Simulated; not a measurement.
# Be2BH: a trial structure relaxed

Aim: relax a trial structure of Be2BH and see where it ends.

Program: an electronic-structure code. Level of theory: DFT PBE, scalar-relativistic, plane waves, PAW. These are calculated values, not measurements.

**1. The structure to begin with**

The structure is tetragonal, space group P4/mmm (No. 123). Conventional cell: a = 2.672 Å, b = 2.672 Å, c = 4.029 Å, α = 90.00°, β = 90.00°, γ = 90.00°. Be (site symmetry 4mm) has 1 H at 1.14 Å as nearest neighbours. Around B (site symmetry 4/mmm) lie 4 H at 1.89 Å and 8 Be at 2.21 Å. H (site symmetry 4/mmm) has 2 Be at 1.14 Å as nearest neighbours.

As a file:

```
Be B H
1.0
     2.67195    0.00000    0.00000
     0.00000    2.67195    0.00000
     0.00000    0.00000    4.02874
Be B H
2 1 1
Direct
  0.00000 0.00000 0.28228
  0.00000 0.00000 0.71772
  0.50000 0.50000 0.00000
  0.00000 0.00000 0.00000
```

The cell is invented: random cell by space group and Wyckoff sites (P4/mmm, No. 123). The dimensions are guesses.

**2. A first look at the guess**

input.yaml reads:

```yaml
crystal:
  lattice:
    - [2.67194994, 0.0, 0.0]
    - [0.0, 2.67194994, 0.0]
    - [0.0, 0.0, 4.02873715]
  atoms:
    - { symbol: Be, position: [0.0, 0.0, 0.28227682] }
    - { symbol: Be, position: [0.0, 0.0, 0.71772318] }
    - { symbol: B, position: [0.5, 0.5, 0.0] }
    - { symbol: H, position: [0.0, 0.0, 0.0] }
basis:
  ecutwfc: 420
kpoints:
  mp_grid: { grid: [6, 6, 4] }
hamiltonian:
  xc: pbe
scf:
  occupations: { method: gaussian, width: 0.1 }
  lower_state_search: "off"
output:
  forces: true
  stress: true
  eigenvalues: true
```

Command:

```
$ dft run input.yaml --threads 1 --pin off --max-ram 2048MiB --backend cpu --events-out ev --progress --plain --runs-dir out
```

Standard output (excerpt; [...] marks lines left out):

```text
[...]
SCF converged after 6 iterations
Free energy (F): -351.172109 eV
[...]
E sigma→0 (E₀):  -351.169672 eV
Entropy (-TS):   -0.004874 eV (-1.218 meV/atom)
Fermi energy:    6.506049 eV
[...]
--- Forces (eV/Å), atoms counted from 1 ---
  atom   1  Be     0.00000000     0.00000000     0.32374531
  atom   2  Be     0.00000000     0.00000000    -0.32374531
  atom   3  B      0.00000000    -0.00000000     0.00000000
  atom   4  H     -0.00000000     0.00000000     0.00000000
[...]
--- Stress (GPa, compression-positive) ---
      -13.023687       0.000000       0.000000
        0.000000     -13.023687       0.000000
        0.000000       0.000000      92.541821
  P = ⅓ Tr σ = 22.1648 GPa (221.648 kbar)
--- Band table (eV; the first three rows and the last of 30) ---
  k-point 0: bands = ["-7.2855", "1.2067", "3.3056", "8.4466", "8.4466", "10.3392", "16.3916", "17.9173"]
[...]
```

Run time: 0.41 s. Hardware: 1 thread of Intel Xeon 6975P-C (Granite Rapids), shared host; peak memory 0.31 GiB.

From the probe: pressure 22.2 GPa, largest force 0.32 eV/Å, gap on this mesh none (metal). A guess like this is first relaxed loosely on the coarse mesh.

**3. A loose first relaxation**

Changes to input.yaml since step 2:

```diff
@@ -23 +23,6 @@
   eigenvalues: true
+relax:
+  adjacent_minimum: "off"
+  f_tol: 0.04
+  max_steps: 70
+  cell: { stress_tol: 0.4 }
```

Command:

```
$ dft run input.yaml --threads 1 --pin off --max-ram 2048MiB --backend cpu --events-out ev --progress --plain --runs-dir out
```

Standard output:

```text
Warning: RAYON_NUM_THREADS=1 ignored (pool sized by the plan → 1); use --threads N
Engine: dft, x86_64-unknown-linux-gnu
Pseudopotentials: kind: paw
Pseudopotential: Be, paw, valence charge 2, recommended cutoff 420 eV (normal), Be.paw
Pseudopotential: B, paw, valence charge 3, recommended cutoff 420 eV (normal), B.paw
Pseudopotential: H, paw, valence charge 1, recommended cutoff 420 eV (normal), H.paw
Functional definition: PBE
  parameter kappa = 0.804
  parameter beta = 0.06672455060314922
  exchange = pbe_x(kappa = kappa, mu = beta*pi^2/3)
  correlation = pbe_c(beta = beta)
Crystal: 4 atoms, lattice volume = 28.762 Å³
Basis set: ecut = 420 eV, 545 PW (Γ), exchange–correlation on 36×36×54 points (8 copies of the dense FFT grid, shifted against one another)
Bands: 8, of which v1, the nominal top of the filled ones, is band 4 counted from 1 (3 counted from 0)
Symmetry: 16 space group operations
Space group: P4/mmm (ITA 123), of the structure as read, at distance tolerance 3.1e-5 Å
k-points: 30 of 144
Non-local potential: Be, projectors of the file, l = 0: 2, l = 1: 2, l = 2: 1
Non-local potential: B, projectors of the file, l = 0: 2, l = 1: 2, l = 2: 1
Non-local potential: H, projectors of the file, l = 0: 2, l = 1: 1
PAW form: soft (Blöchl's): semilocal exchange-correlation on the pseudo side does not see the compensation charge
PAW one-centre angular grid: Be, 110 points (default); XC on 64 Gauss nodes
PAW one-centre angular grid: B, 110 points (default); XC on 64 Gauss nodes
PAW one-centre angular grid: H, 110 points (default); XC on 64 Gauss nodes
Initial density: superposition of atomic densities (neutral atoms: chi_scale 0, normalization atom), corrected by the library's trained network
Initial wavefunctions: pseudopotential atomic-orbital guess
Functional: x = pbe(κ = 0.804, μ = 0.2195149727645171), c = pbe(β = 0.06672455060314922)
SCF iter   1: F=—  HF=-351.181818 eV  |F-HF|=—  |Δ(HF+E_count)|=         —  Δρ=9.57e-3  dr2=4.60e-2  ethr=1.77e-3  ⟨swp⟩=5.1  Hψ=1868  notcnv=0
preconditioner: auto → none  [insulator: Δε(μ)=0.144 eV  Ē_g=9.918 eV  σ=0.100 eV  W_gap=0.69  n_scr=2 (ndim 8)  ℏωp=19.6 eV  f_vac=0.000  D(μ)=0.62/eV (n_scr^D=2)  ε∞_Penn≈4.9]
SCF iter   2: F=—  HF=-351.175946 eV  |F-HF|=—  |Δ(HF+E_count)|=   5.87e-3  Δρ=5.16e-3  dr2=1.67e-2  ethr=5.75e-4  ⟨swp⟩=1.8  Hψ=531  notcnv=0  defer=5
SCF iter   3: F=—  HF=-351.172157 eV  |F-HF|=—  |Δ(HF+E_count)|=   3.79e-3  Δρ=2.20e-3  dr2=1.09e-3  ethr=2.08e-4  ⟨swp⟩=2.1  Hψ=301  notcnv=0  defer=5
SCF iter   4: F=—  HF=-351.171876 eV  |F-HF|=—  |Δ(HF+E_count)|=   2.82e-4  Δρ=3.56e-4  dr2=1.76e-5  ethr=1.36e-5  ⟨swp⟩=1.3  Hψ=247  notcnv=0  defer=5
SCF iter   5: F=—  HF=-351.172109 eV  |F-HF|=—  |Δ(HF+E_count)|=   2.33e-4  Δρ=5.23e-5  dr2=3.33e-7  ethr=2.20e-7  ⟨swp⟩=2.2  Hψ=352  notcnv=0  defer=5
SCF iter   6: F=-351.172109 eV  HF=-351.172109 eV  |F-HF|=5.41e-9  |Δ(HF+E_count)|=   1.60e-8  Δρ=3.77e-6  dr2=7.83e-9  ethr=1.25e-9  ⟨swp⟩=5.4  Hψ=1225  notcnv=0
SCF 1 converged in 6 iterations: F = -351.172109 eV  dr2 = 7.83e-9
relax step   1: F+E_penalty+E_count = -351.17210910 eV  Δ(F+E_penalty+E_count) = +0.000e0 eV  max|allowed force component| = 3.237e-1 eV/Å  Δτ_max = 0.0000 Å  P = +22.165 GPa  Ω = 28.762 Å³  (6 SCF iters, dr2 threshold 1.00e-7 eV, accepted)
Crystal: 4 atoms, lattice volume = 29.380 Å³
Basis set: ecut = 420 eV, 579 PW (Γ), exchange–correlation on 36×36×54 points (8 copies of the dense FFT grid, shifted against one another)
Initial density: handed on by an earlier stage of this run
Initial wavefunctions: those handed on with the density
iter 1 solved again at ethr=4.50e-4 eV; its pass at ethr=3.10e-3 eV (dr2=3.60e-2 eV) is discarded
SCF iter   1: F=—  HF=-351.936271 eV  |F-HF|=—  |Δ(HF+E_count)|=         —  Δρ=1.19e-2  dr2=3.56e-2  ethr=4.50e-4  ⟨swp⟩=1.0  Hψ=2158  notcnv=0
preconditioner: auto → none  [insulator: Δε(μ)=0.135 eV  Ē_g=9.846 eV  σ=0.100 eV  W_gap=0.56  n_scr=2 (ndim 8)  ℏωp=19.4 eV  f_vac=0.000  D(μ)=0.91/eV (n_scr^D=2)  ε∞_Penn≈4.9]
SCF iter   2: F=—  HF=-351.923256 eV  |F-HF|=—  |Δ(HF+E_count)|=   1.30e-2  Δρ=3.31e-3  dr2=2.81e-3  ethr=4.45e-4  ⟨swp⟩=2.6  Hψ=384  notcnv=0
SCF iter   3: F=—  HF=-351.922918 eV  |F-HF|=—  |Δ(HF+E_count)|=   3.37e-4  Δρ=1.64e-3  dr2=1.29e-3  ethr=3.51e-5  ⟨swp⟩=2.2  Hψ=336  notcnv=0
SCF iter   4: F=—  HF=-351.922620 eV  |F-HF|=—  |Δ(HF+E_count)|=   2.99e-4  Δρ=6.14e-4  dr2=5.89e-5  ethr=1.61e-5  ⟨swp⟩=2.2  Hψ=306  notcnv=0
SCF iter   5: F=—  HF=-351.922810 eV  |F-HF|=—  |Δ(HF+E_count)|=   1.90e-4  Δρ=8.72e-5  dr2=1.28e-6  ethr=7.36e-7  ⟨swp⟩=1.9  Hψ=347  notcnv=0
SCF iter   6: F=-351.922810 eV  HF=-351.922810 eV  |F-HF|=1.53e-7  |Δ(HF+E_count)|=   3.19e-7  Δρ=1.55e-5  dr2=1.86e-7  ethr=5.00e-9  ⟨swp⟩=5.0  Hψ=1211  notcnv=0
SCF 2 converged in 6 iterations: F = -351.922810 eV  dr2 = 1.86e-7
relax step   2: F+E_penalty+E_count = -351.92280994 eV  Δ(F+E_penalty+E_count) = -7.507e-1 eV  max|allowed force component| = 6.497e-1 eV/Å  Δτ_max = 0.0057 Å  P = +13.758 GPa  Ω = 29.380 Å³  energy of the carried Pulay correction = -6.485e-4 eV  (6 SCF iters, dr2 threshold 4.00e-7 eV, accepted)
Crystal: 4 atoms, lattice volume = 29.708 Å³
Basis set: ecut = 420 eV, 603 PW (Γ), exchange–correlation on 36×36×54 points (8 copies of the dense FFT grid, shifted against one another)
iter 1 solved again at ethr=6.41e-4 eV; its pass at ethr=3.10e-3 eV (dr2=5.13e-2 eV) is discarded
SCF iter   1: F=—  HF=-352.482285 eV  |F-HF|=—  |Δ(HF+E_count)|=         —  Δρ=1.32e-2  dr2=5.03e-2  ethr=6.41e-4  ⟨swp⟩=1.0  Hψ=2163  notcnv=0
preconditioner: auto → none  [metal: Δε(μ)=0.005 eV  Ē_g=9.845 eV  σ=0.100 eV  W_gap=0.03  n_scr=2 (ndim 8)  ℏωp=19.3 eV  f_vac=0.000  D(μ)=1.90/eV (n_scr^D=16)]
SCF iter   2: F=—  HF=-352.465931 eV  |F-HF|=—  |Δ(HF+E_count)|=   1.64e-2  Δρ=3.98e-3  dr2=7.40e-3  ethr=6.29e-4  ⟨swp⟩=2.5  Hψ=442  notcnv=0
SCF iter   3: F=—  HF=-352.464789 eV  |F-HF|=—  |Δ(HF+E_count)|=   1.14e-3  Δρ=2.23e-3  dr2=2.81e-3  ethr=9.25e-5  ⟨swp⟩=2.0  Hψ=363  notcnv=0
SCF iter   4: F=—  HF=-352.464184 eV  |F-HF|=—  |Δ(HF+E_count)|=   6.05e-4  Δρ=7.69e-4  dr2=9.52e-5  ethr=3.51e-5  ⟨swp⟩=1.7  Hψ=377  notcnv=0
SCF iter   5: F=—  HF=-352.464384 eV  |F-HF|=—  |Δ(HF+E_count)|=   2.00e-4  Δρ=7.65e-5  dr2=9.43e-7  ethr=1.19e-6  ⟨swp⟩=2.0  Hψ=368  notcnv=0
SCF iter   6: F=-352.464384 eV  HF=-352.464384 eV  |F-HF|=4.62e-8  |Δ(HF+E_count)|=   2.92e-7  Δρ=1.47e-5  dr2=8.03e-8  ethr=5.00e-9  ⟨swp⟩=5.2  Hψ=1214  notcnv=0
SCF 3 converged in 6 iterations: F = -352.464384 eV  dr2 = 8.03e-8
relax step   3: F+E_penalty+E_count = -352.46438414 eV  Δ(F+E_penalty+E_count) = -5.416e-1 eV  max|allowed force component| = 1.522e-1 eV/Å  Δτ_max = 0.0114 Å  P = +7.408 GPa  Ω = 29.708 Å³  energy of the carried Pulay correction = -9.877e-4 eV  (6 SCF iters, dr2 threshold 4.00e-7 eV, accepted)
[... from here on, the SCF cycles and remarks between the steps are left out ...]
relax step   4: F+E_penalty+E_count = -352.90343562 eV  Δ(F+E_penalty+E_count) = -4.391e-1 eV  max|allowed force component| = 3.779e-1 eV/Å  Δτ_max = 0.0050 Å  P = +1.649 GPa  Ω = 29.671 Å³  energy of the carried Pulay correction = -9.498e-4 eV  (6 SCF iters, dr2 threshold 4.00e-7 eV, accepted)
relax step   5: F+E_penalty+E_count = -353.28165842 eV  Δ(F+E_penalty+E_count) = -3.782e-1 eV  max|allowed force component| = 1.612e-1 eV/Å  Δτ_max = 0.0189 Å  P = +0.700 GPa  Ω = 28.764 Å³  energy of the carried Pulay correction = -1.854e-6 eV  (6 SCF iters, dr2 threshold 4.00e-7 eV, accepted)
relax step   6: F+E_penalty+E_count = -353.42482612 eV  Δ(F+E_penalty+E_count) = -1.432e-1 eV  max|allowed force component| = 2.395e-2 eV/Å  Δτ_max = 0.0182 Å  P = +2.585 GPa  Ω = 27.640 Å³  energy of the carried Pulay correction = +1.215e-3 eV  (6 SCF iters, dr2 threshold 4.00e-7 eV, accepted)
relax step   7: F+E_penalty+E_count = -353.42834574 eV  Δ(F+E_penalty+E_count) = -3.520e-3 eV  max|allowed force component| = 1.501e-3 eV/Å  Δτ_max = 0.0002 Å  P = +1.992 GPa  Ω = 27.753 Å³  energy of the carried Pulay correction = +1.091e-3 eV  (6 SCF iters, dr2 threshold 4.00e-7 eV, accepted)
relax step   8: F+E_penalty+E_count = -353.43197402 eV  Δ(F+E_penalty+E_count) = -3.628e-3 eV  max|allowed force component| = 6.271e-3 eV/Å  Δτ_max = 0.0023 Å  P = -0.750 GPa  Ω = 28.372 Å³  energy of the carried Pulay correction = +4.169e-4 eV  (5 SCF iters, dr2 threshold 4.00e-7 eV, accepted)
relax step   9: F+E_penalty+E_count = -353.43276834 eV  Δ(F+E_penalty+E_count) = -7.943e-4 eV  max|allowed force component| = 1.645e-2 eV/Å  Δτ_max = 0.0056 Å  P = -1.216 GPa  Ω = 28.390 Å³  energy of the carried Pulay correction = +3.983e-4 eV  (5 SCF iters, dr2 threshold 4.00e-7 eV, accepted)
relax step  10: F+E_penalty+E_count = -353.43409924 eV  Δ(F+E_penalty+E_count) = -1.331e-3 eV  max|allowed force component| = 1.299e-2 eV/Å  Δτ_max = 0.0012 Å  P = -0.211 GPa  Ω = 28.157 Å³  energy of the carried Pulay correction = +6.501e-4 eV  (4 SCF iters, dr2 threshold 4.00e-7 eV, accepted)
relax step  11: F+E_penalty+E_count = -353.45809873 eV  Δ(F+E_penalty+E_count) = -2.400e-2 eV  max|allowed force component| = 2.641e-2 eV/Å  Δτ_max = 0.0000 Å  P = +0.361 GPa  Ω = 28.157 Å³  stress off target by 1.50e0 GPa  SCF on the basis re-selected at this cell (its energy is not comparable with the rows above)  (6 SCF iters)
relax step  12: F+E_penalty+E_count = -353.45836908 eV  Δ(F+E_penalty+E_count) = -2.704e-4 eV  max|allowed force component| = 3.786e-2 eV/Å  Δτ_max = 0.0096 Å  P = -0.002 GPa  Ω = 28.144 Å³  energy of the carried Pulay correction = +4.737e-5 eV  (6 SCF iters, dr2 threshold 4.00e-7 eV, accepted)
relax step  13: F+E_penalty+E_count = -353.45917529 eV  Δ(F+E_penalty+E_count) = -8.062e-4 eV  max|allowed force component| = 1.463e-2 eV/Å  Δτ_max = 0.0061 Å  P = +0.010 GPa  Ω = 28.188 Å³  energy of the carried Pulay correction = -2.817e-5 eV  (6 SCF iters, dr2 threshold 4.00e-7 eV, accepted)
iter 1 solved again at ethr=7.62e-8 eV; its pass at ethr=3.10e-3 eV (dr2=6.10e-6 eV) is discarded
SCF iter   1: F=—  HF=-353.459114 eV  |F-HF|=—  |Δ(HF+E_count)|=         —  Δρ=1.60e-5  dr2=8.31e-9  ethr=7.62e-8  ⟨swp⟩=3.0  Hψ=2452  notcnv=0
preconditioner: auto → none  [metal: Δε(μ)=0.060 eV  Ē_g=10.470 eV  σ=0.100 eV  W_gap=0.32  n_scr=2 (ndim 8)  ℏωp=19.8 eV  f_vac=0.000  D(μ)=0.95/eV (n_scr^D=4)]
SCF iter   2: F=—  HF=-353.459185 eV  |F-HF|=—  |Δ(HF+E_count)|=   7.10e-5  Δρ=8.11e-6  dr2=2.35e-9  ethr=3.20e-11  ⟨swp⟩=3.8  Hψ=1239  notcnv=0
SCF iter   3: F=-353.459185 eV  HF=-353.459185 eV  |F-HF|=2.01e-9  |Δ(HF+E_count)|=   1.08e-8  Δρ=3.22e-6  dr2=3.12e-10  ethr=2.94e-11  ⟨swp⟩=1.9  Hψ=776  notcnv=0
SCF 14 converged in 3 iterations: F = -353.459185 eV  dr2 = 3.12e-10
relax step  14: F+E_penalty+E_count = -353.45918508 eV  Δ(F+E_penalty+E_count) = -9.790e-6 eV  max|allowed force component| = 1.471e-2 eV/Å  Δτ_max = 0.0000 Å  P = +0.012 GPa  Ω = 28.188 Å³  stress off target by 1.52e-1 GPa  SCF on the basis re-selected at this cell (its energy is not comparable with the rows above)  (3 SCF iters)
basis re-selected at this cell: Δ(F+E_penalty+E_count) = -9.790e-6 eV, ΔP = +0.002 GPa vs the last step (what re-selecting the basis moved, of the pressure what is left beyond the Pulay correction that the steps carried, after the strain that the cell walked since its last selection, with what the two solves' SCF thresholds leave and, on support functions, any second-order correction that the steps lacked; it is no measure of the basis error at this ecutwfc). This SCF's stress stands 1.52e-1 GPa from its target on what of the cell is left free (relax.cell.stress_tol is 4.00e-1 GPa) and its largest allowed force component is 1.47e-2 eV/Å (relax.f_tol is 4.00e-2 eV/Å): within both
SCF converged after 3 iterations
Free energy (F): -353.459185 eV
Harris-Foulkes:  -353.459185 eV  (|F-HF|=2.01e-9)
Internal energy: -353.454421 eV  (E = F + TS)
E sigma→0 (E₀):  -353.456803 eV
Entropy (-TS):   -0.004764 eV (-1.191 meV/atom)
Fermi energy:    8.122979 eV
--- Per-component energies (eV) ---
  E_band       = 12.761806
  E_kinetic    = 98.868122
  E_local      = -62.680761  (includes V_loc(G=0)·N_el)
  E_nonlocal   = 22.900874
  E_hartree    = 24.628302
  E_xc         = -79.333643
  E_vxc        = -89.784654  (∫ρ·V_xc dr)
  E_paw        = -197.837449  (= ΣΔE_a)
  E_vpaw       = -5.797179  (= ΣTr[D̂ρ^β])
  E_aug_tail   = -0.001178  (compensation charges beyond the density's cutoff)
  E_ewald      = -159.998689
  E_smearing   = -0.004764  (= −TS)
  E_closure    = 0.000000  (closes the sum)
  Σ components = -353.459185   (vs F -353.459185, Δ=0.00e0)
--- Forces (eV/Å), atoms counted from 1 ---
  atom   1  Be     0.00000000     0.00000000     0.01471007
  atom   2  Be     0.00000000     0.00000000    -0.01471007
  atom   3  B     -0.00000000     0.00000000     0.00000000
  atom   4  H     -0.00000000    -0.00000000     0.00000000
  max |Σ_I F_I| component: 1.73e-31 eV/Å
--- Stress (GPa, compression-positive) ---
       -0.057946       0.000000       0.000000
        0.000000      -0.057946       0.000000
        0.000000       0.000000       0.151987
  P = ⅓ Tr σ = 0.0120 GPa (0.120 kbar)
--- Band table (eV; the first three rows and the last of 30) ---
  k-point 0: bands = ["-8.1998", "-0.0383", "0.8060", "12.3673", "12.3673", "13.7864", "13.9388", "17.3926"]
  k-point 1: bands = ["-8.1761", "-1.0520", "2.4671", "10.0132", "12.4064", "12.4064", "16.7098", "18.8544"]
  k-point 2: bands = ["-8.1519", "-1.5272", "4.0303", "7.8047", "12.4471", "12.4471", "16.9198", "18.8463"]
  k-point 29: bands = ["1.7397", "3.1026", "3.1026", "6.6281", "8.1350", "8.1350", "9.2095", "12.3100"]
--- Relaxed structure (12 steps of the walk, 12 accepted, 2 SCFs on fresh bases) ---
  F+E_penalty+E_count = -353.45918508 eV   max|allowed force component| = 1.471e-2 eV/Å   (the final SCF, on the basis selected at the relaxed cell)
  cell:  # Å, volume = 28.1881 Å³
    - [2.3361294358400326, -9.237539385842786e-34, 0.0]
    - [-9.237539385842786e-34, 2.3361294358400326, 0.0]
    - [0.0, 0.0, 5.165014337316189]
  atoms:
    - { symbol: Be, position: [-2.861361713142035e-35, -7.848507528052568e-36, 0.2965910412018754] }
    - { symbol: Be, position: [-1.8055086824623172e-35, -1.231828535793004e-36, 0.7034089587981245] }
    - { symbol: B, position: [0.5, 0.5, -1.0764685132019639e-19] }
    - { symbol: H, position: [-7.918897730097884e-36, 8.482019346460399e-36, -1.0764685132019639e-19] }
```

It took 5.9 s on 1 thread of Intel Xeon 6975P-C (Granite Rapids), shared host; peak memory 0.33 GiB.

Step by step:

```csv
step,E - E(step 1) (eV/cell),largest force component (eV/Å),pressure (GPa),volume (Å³)
1,0.0000,0.3237,22.16,28.76
2,-0.7507,0.6497,13.76,29.38
3,-1.2923,0.1522,7.41,29.71
4,-1.7313,0.3779,1.65,29.67
5,-2.1095,0.1612,0.70,28.76
6,-2.2527,0.0239,2.59,27.64
7,-2.2562,0.0015,1.99,27.75
8,-2.2599,0.0063,-0.75,28.37
9,-2.2607,0.0164,-1.22,28.39
10,-2.2620,0.0130,-0.21,28.16
11,-2.2860,0.0264,0.36,28.16
12,-2.2863,0.0379,0.00,28.14
13,-2.2871,0.0146,0.01,28.19
14,-2.2871,0.0147,0.01,28.19
```

Step 1 is the start. Steps 11, 14 each repeat the geometry before them on a plane-wave basis chosen anew, so the energy can jump there without any move.

|  | before | after | change |
| --- | --- | --- | --- |
| a (Å) | 2.672 | 2.336 | -12.6 % |
| b (Å) | 2.672 | 2.336 | -12.6 % |
| c (Å) | 4.029 | 5.165 | +28.2 % |
| volume (Å³/atom) | 7.19 | 7.05 | -2.0 % |
| shortest distance (Å) | 1.137 | 1.532 | +34.7 % |
| space group (0.01 Å) | P4/mmm | P4/mmm | same |

The run keeps the 16 symmetry operations of the start, so it could not have lowered the symmetry.

(Continued in part 2 of 2.)
